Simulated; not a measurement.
# BiPbCl5: a closer look at a trial structure, part 4 of 4

This session takes a relaxed cell of BiPbCl5 and sets out to repeat the electronic structure at other levels of theory.

DFT PBE, scalar-relativistic, plane waves, PAW. Earlier steps stand in the parts before.

## (7) Seeking the band edges over the whole zone (PBE with spin-orbit coupling)

input.yaml

```yaml
crystal:
  lattice:
    - [4.3528099, 0.0, 0.0]
    - [-0.0495144, 6.0571913, 0.0]
    - [-0.0050477, -0.4210154, 9.1169327]
  atoms:
    - { symbol: Bi, position: [0.000782, 0.777993, 0.488098] }
    - { symbol: Pb, position: [0.498472, 0.819941, 0.929611] }
    - { symbol: Cl, position: [0.997717, 0.389865, 0.38305] }
    - { symbol: Cl, position: [0.997534, 0.572515, 0.746571] }
    - { symbol: Cl, position: [0.50047, 0.841178, 0.297261] }
    - { symbol: Cl, position: [0.501831, 0.007385, 0.657437] }
    - { symbol: Cl, position: [0.003196, 0.091123, 0.997973] }
basis:
  ecutwfc: 420
kpoints:
  mp_grid: { grid: [6, 4, 4] }
  band_path: { path: [VBM, CBM], npoints: 2 }
hamiltonian:
  xc: pbe
scf:
  occupations: { method: gaussian, width: 0.02 }
output:
  forces: false
  stress: false
  eigenvalues: true
magnetization:
  noncollinear: true
  spin_orbit: true
checkpoint:
  read: start.run
  write: ck
  compress: false
  write_wavefunctions: false
  write_every: 100000
```

The run is started by

```console
dft run input.yaml --threads 4 --pin off --max-ram 8192MiB --backend cpu --events-out ev --progress --plain --runs-dir out
```

The program printed:

```text
Warning: checkpoint.read: basis.xc_grid differs: saved 2, current 1 (points along each axis for each point of the dense box; where the key is left out runs that use forces, runs that use the stress, dielectric runs by a finite field, finite-displacement phonons, runs of phonons.displacement_patterns under a GGA or a meta-GGA, phonons by method: dfpt, dielectric runs by the response, runs on support functions, runs on PAW files under a meta-GGA or a hybrid on one, runs at kind: all_electron or under a hybrid on a GGA, runs under a text's formulas of a gradient, and runs on PAW files that evaluate rPW86 or Becke's exchange or LYP's correlation can take a finer level, which can go by the root key accuracy; a number is taken as typed: the saved number, typed, holds this deck to the state's level, where the deck is accepted there); the SCF iterates at this deck's level from the saved density; a trajectory continued from that state goes on on another energy surface; basis.xc_grid: 2, typed and accepted, keeps it on the saved one
Warning: RAYON_NUM_THREADS=4 ignored (pool sized by the plan → 4); use --threads N
Engine: dft, aarch64-unknown-linux-gnu
Pseudopotentials: kind: paw_fr
Pseudopotential: Bi, paw_fr, valence charge 15, recommended cutoff 420 eV (normal), Bi.paw#standard-fr
Pseudopotential: Pb, paw_fr, valence charge 14, recommended cutoff 420 eV (normal), Pb.paw#standard-fr
Pseudopotential: Cl, paw_fr, valence charge 7, recommended cutoff 420 eV (normal), Cl.paw#standard-fr
Functional definition: PBE
  parameter kappa = 0.804
  parameter beta = 0.06672455060314922
  exchange = pbe_x(kappa = kappa, mu = beta*pi^2/3)
  correlation = pbe_c(beta = beta)
non-collinear run that drives no moment, with spin-orbit: no starting moment large enough to seed its density (crystal.atoms[].spin), no starting occupations that ask for one, no magnetisation constraint and no magnetic field, so the semilocal B_xc is pinned to zero
Crystal: 7 atoms, lattice volume = 240.375 Å³
Basis set: ecut = 420 eV, 4693 PW (Γ)
Bands: 78, of which v1, the nominal top of the filled ones, is band 64 counted from 1 (63 counted from 0)
Symmetry: 1 space group operations + 1 with time reversal
Magnetic group: BNS 1.2 (UNI 2), of the structure as read, at distance tolerance 6.2e-5 Å
k-points: 52 of 96 (time reversal used)
Projection manifold: j_resolved (fully-relativistic pseudo-atomic orbitals)
Non-local potential: Bi, projectors of the file, l = 0: 2, l = 1: 4, l = 2: 4, l = 3: 4
Non-local potential: Pb, projectors of the file, l = 0: 2, l = 1: 4, l = 2: 4, l = 3: 4
Non-local potential: Cl, projectors of the file, l = 0: 2, l = 1: 4, l = 2: 4
PAW form: soft (Blöchl's): semilocal exchange-correlation on the pseudo side does not see the compensation charge
PAW one-centre angular grid: Bi, 590 points (default); XC on 96 Gauss nodes
PAW one-centre angular grid: Pb, 590 points (default); XC on 96 Gauss nodes
PAW one-centre angular grid: Cl, 110 points (default); XC on 64 Gauss nodes
Initial density: read from a saved state, or passed on in memory by an earlier SCF of this step, an earlier step, the calling program or the single point that the run made first
Initial wavefunctions: pseudopotential atomic-orbital guess
Functional: x = pbe(κ = 0.804, μ = 0.2195149727645171), c = pbe(β = 0.06672455060314922)
iter 1 solved again at ethr=1.10e-7 eV; its pass at ethr=3.10e-3 eV (dr2=7.02e-5 eV) is discarded
SCF iter   1: F=—  HF=-29787.378674 eV  |F-HF|=—  |Δ(HF+E_count)|=         —  Δρ=4.86e-6  dr2=9.53e-8  dr2_m=0.00e0 (ungated)  ethr=1.10e-7  |M|=0.00e0 ∫|m|=0.00e0 μB  |m|>n=0.0e0 m-floor=0.0e0 τ_xc=0.0e0  β_m=0.30  ⟨swp⟩=8.2  Hψ=34715  notcnv=0  defer=4
preconditioner: auto → Resta (q_TF=auto, 2.188 Å⁻¹)  ε∞=3.3  [insulator: Δε(μ)=2.360 eV  Ē_g=11.562 eV  σ=0.020 eV  W_gap=1.00  n_scr=42 (ndim 8)  ℏωp=17.6 eV  f_vac=0.181  D(μ)=0.00/eV (n_scr^D=0)  ε∞_Penn≈3.3]
spin=Noncollinear: Resta preconditioning applied to the charge; magnetization (m_x, m_y, m_z) channels mix plain (no charge-response kernel on spin).
SCF iter   2: F=-29787.378674 eV  HF=-29787.378674 eV  |F-HF|=5.01e-8  |Δ(HF+E_count)|=   2.40e-8  Δρ=3.00e-6  dr2=3.68e-8  dr2_m=0.00e0 (ungated)  ethr=1.49e-10  |M|=0.00e0 ∫|m|=0.00e0 μB  |m|>n=0.0e0 m-floor=0.0e0 τ_xc=0.0e0  ⟨swp⟩=9.0  Hψ=15902  notcnv=0
SCF 1 converged in 2 iterations: F = -29787.378674 eV  dr2 = 3.68e-8
NSCF: frozen V_eff on 112 k-points
NSCF: frozen V_eff on 112 k-points
NSCF: frozen V_eff on 112 k-points
NSCF: frozen V_eff on 112 k-points
WARN: the run was ended behind the SCF: a stop ahead of an NSCF pass. The result of record stands; what else was asked for is given out only as far as it was finished by then, or is formed of that. The run will not end as completed
SCF converged after 2 iterations
Magnetization: |M| = 0.0000 μB,  M = (+0.0000, +0.0000, +0.0000) μB
Absolute magnetization: 0.0000 μB (∫|m|)
  site 0: m = (+0.0000, +0.0000, +0.0000) μB, |m| = 0.0000 μB  (R = 1.03 Å)
  site 1: m = (+0.0000, +0.0000, +0.0000) μB, |m| = 0.0000 μB  (R = 1.14 Å)
  site 2: m = (+0.0000, +0.0000, +0.0000) μB, |m| = 0.0000 μB  (R = 1.03 Å)
  site 3: m = (+0.0000, +0.0000, +0.0000) μB, |m| = 0.0000 μB  (R = 1.12 Å)
  site 4: m = (+0.0000, +0.0000, +0.0000) μB, |m| = 0.0000 μB  (R = 1.16 Å)
  site 5: m = (+0.0000, +0.0000, +0.0000) μB, |m| = 0.0000 μB  (R = 1.15 Å)
  site 6: m = (+0.0000, +0.0000, +0.0000) μB, |m| = 0.0000 μB  (R = 1.14 Å)
Free energy (F): -29787.378674 eV
Harris-Foulkes:  -29787.378674 eV  (|F-HF|=5.01e-8)
Internal energy: -29787.378674 eV  (E = F + TS)
E sigma→0 (E₀):  -29787.378674 eV
Fermi energy:    2.631771 eV
--- Per-component energies (eV) ---
  E_band       = -478.209084
  E_kinetic    = 1389.410309
  E_local      = -5329.980465  (includes V_loc(G=0)·N_el)
  E_nonlocal   = 1056.893870
  E_hartree    = 1945.292450
  E_xc         = -907.012454
  E_vxc        = -884.817468  (∫ρ·V_xc dr)
  E_paw        = -24443.142672  (= ΣΔE_a)
  E_vpaw       = -600.300118  (= ΣTr[D̂ρ^β])
  E_aug_tail   = 0.000133  (compensation charges beyond the density's cutoff)
  E_ewald      = -3498.839845
  E_smearing   = -0.000000  (= −TS)
  E_closure    = 0.000000  (closes the sum)
  Σ components = -29787.378674   (vs F -29787.378674, Δ=0.00e0)
--- Band table (eV; the first three rows and the last of 52) ---
  k-point 0: bands = ["-22.1798", "-22.1798", "-22.1264", "-22.1264", "-19.2051", "-19.2051", "-19.1609", "-19.1609", "-19.1326", "-19.1326", "-15.2088", "-15.2088", "-15.1784", "-15.1784", "-12.7645", "-12.7645", "-12.6305", "-12.6305", "-12.6079", "-12.6079", "-12.4794", "-12.4794", "-11.9209", "-11.9209", "-11.6018", "-11.6018", "-11.3603", "-11.3603", "-11.3153", "-11.3153", "-7.1751", "-7.1751", "-4.5020", "-4.5020", "-1.6281", "-1.6281", "-1.1340", "-1.1340", "-0.9676", "-0.9676", "-0.5052", "-0.5052", "-0.2211", "-0.2211", "-0.0620", "-0.0620", "0.1753", "0.1753", "0.3895", "0.3895", "0.6185", "0.6185", "0.6564", "0.6564", "0.8143", "0.8143", "0.8699", "0.8699", "1.0638", "1.0638", "1.1337", "1.1337", "1.3467", "1.3467", "3.9993", "3.9993", "4.9435", "4.9435", "5.6551", "5.6551", "6.1974", "6.1974", "6.5410", "6.5410", "7.4020", "7.4020", "8.6360", "8.6360"]
  k-point 1: bands = ["-22.1798", "-22.1798", "-22.1264", "-22.1264", "-19.2051", "-19.2051", "-19.1609", "-19.1609", "-19.1326", "-19.1326", "-15.2087", "-15.2087", "-15.1784", "-15.1784", "-12.7611", "-12.7543", "-12.6285", "-12.6266", "-12.6075", "-12.6070", "-12.4886", "-12.4776", "-11.9506", "-11.9476", "-11.5988", "-11.5958", "-11.3585", "-11.3501", "-11.3090", "-11.2975", "-7.1690", "-7.1685", "-4.5166", "-4.5149", "-1.6688", "-1.6424", "-1.1972", "-1.1448", "-0.9668", "-0.9638", "-0.4637", "-0.4285", "-0.2890", "-0.2855", "-0.0444", "-0.0194", "0.2465", "0.2486", "0.3971", "0.4164", "0.5433", "0.5484", "0.6303", "0.6351", "0.8489", "0.8571", "0.8997", "0.9160", "1.0644", "1.0718", "1.1352", "1.1726", "1.3418", "1.3848", "3.9546", "3.9588", "4.9060", "4.9580", "5.5798", "5.6406", "6.0857", "6.1781", "6.5062", "6.5912", "7.3633", "7.3686", "8.8511", "8.9179"]
  k-point 2: bands = ["-22.1798", "-22.1798", "-22.1264", "-22.1264", "-19.2051", "-19.2051", "-19.1609", "-19.1609", "-19.1326", "-19.1326", "-15.2086", "-15.2086", "-15.1784", "-15.1784", "-12.7510", "-12.7510", "-12.6244", "-12.6244", "-12.6061", "-12.6061", "-12.4873", "-12.4873", "-11.9753", "-11.9753", "-11.5943", "-11.5943", "-11.3502", "-11.3502", "-11.2897", "-11.2897", "-7.1624", "-7.1624", "-4.5296", "-4.5296", "-1.6869", "-1.6869", "-1.1987", "-1.1987", "-0.9488", "-0.9488", "-0.4392", "-0.4392", "-0.2882", "-0.2882", "-0.0328", "-0.0328", "0.3042", "0.3042", "0.4130", "0.4130", "0.4838", "0.4838", "0.6275", "0.6275", "0.8945", "0.8945", "0.9579", "0.9579", "1.0746", "1.0746", "1.1681", "1.1681", "1.3668", "1.3668", "3.9124", "3.9124", "4.9176", "4.9176", "5.5623", "5.5623", "6.0676", "6.0676", "6.5679", "6.5679", "7.3363", "7.3363", "9.2171", "9.2171"]
  k-point 51: bands = ["-22.1787", "-22.1787", "-22.1264", "-22.1264", "-19.2026", "-19.2026", "-19.1623", "-19.1623", "-19.1335", "-19.1335", "-15.2095", "-15.2095", "-15.1853", "-15.1853", "-12.7563", "-12.7563", "-12.7042", "-12.7042", "-12.5976", "-12.5976", "-11.9212", "-11.9212", "-11.9009", "-11.9009", "-11.6224", "-11.6224", "-11.4426", "-11.4426", "-11.1242", "-11.1242", "-7.6575", "-7.6575", "-4.9614", "-4.9614", "-2.0099", "-2.0099", "-1.6185", "-1.6185", "-1.2527", "-1.2527", "-1.0432", "-1.0432", "-0.4672", "-0.4672", "-0.3049", "-0.3049", "0.3304", "0.3304", "0.4639", "0.4639", "0.5168", "0.5168", "0.6041", "0.6041", "0.7255", "0.7255", "1.1056", "1.1056", "1.1521", "1.1521", "1.2370", "1.2370", "1.4307", "1.4307", "4.2215", "4.2215", "5.2945", "5.2945", "5.9898", "5.9898", "6.6335", "6.6335", "7.0397", "7.0397", "7.4890", "7.4890", "9.7471", "9.7471"]
Error: SIGTERM received: cancelled by the caller ahead of an NSCF pass, in an analysis behind the self-consistent cycle: that cycle's result was reported, and what else the deck asks for behind it is given out only as far as it was finished by then, or is formed of that: a resume of the run directory makes the rest
```

It took 5.9 min on 4 threads of Arm Neoverse V2, shared host.

The SCF converged, but the job hit its time limit in the analysis after it, so its record is incomplete and it isn't used below.

## (8) Summary of results

This closing draws on all 4 parts.

| quantity | value |
| --- | --- |
| gap (r2SCAN) | 3.61 eV, indirect on the path |
| Bader charges (r2SCAN) | Bi +1.74, Pb +1.33, Cl -0.64 to -0.56 e |
| gap over the zone (r2SCAN) | 3.61 eV, indirect |
| valence top, conduction bottom (fractional k) (r2SCAN) | (0.167, -0.240, -0.229), (0.000, -0.135, 0.464) |
| hole masses (r2SCAN) | 2.34 to 3.77 m0 along the directions sampled |
| electron masses (r2SCAN) | 0.73 to 5.51 m0 along the directions sampled |
| gap (PBE with spin-orbit coupling) | 2.36 eV |

In words: The gap runs from 2.36 eV with PBE with spin-orbit coupling to 3.61 eV with r2SCAN. Spin-orbit coupling moves it by -0.87 eV. At this fixed cell r2SCAN gives -1.0 GPa, so it would relax to a smaller volume. PBE with spin-orbit coupling cost 2.2 times the CPU time of PBE on a shared host. Only the runs so marked include spin-orbit coupling; the others lack it, which matters for elements this heavy.
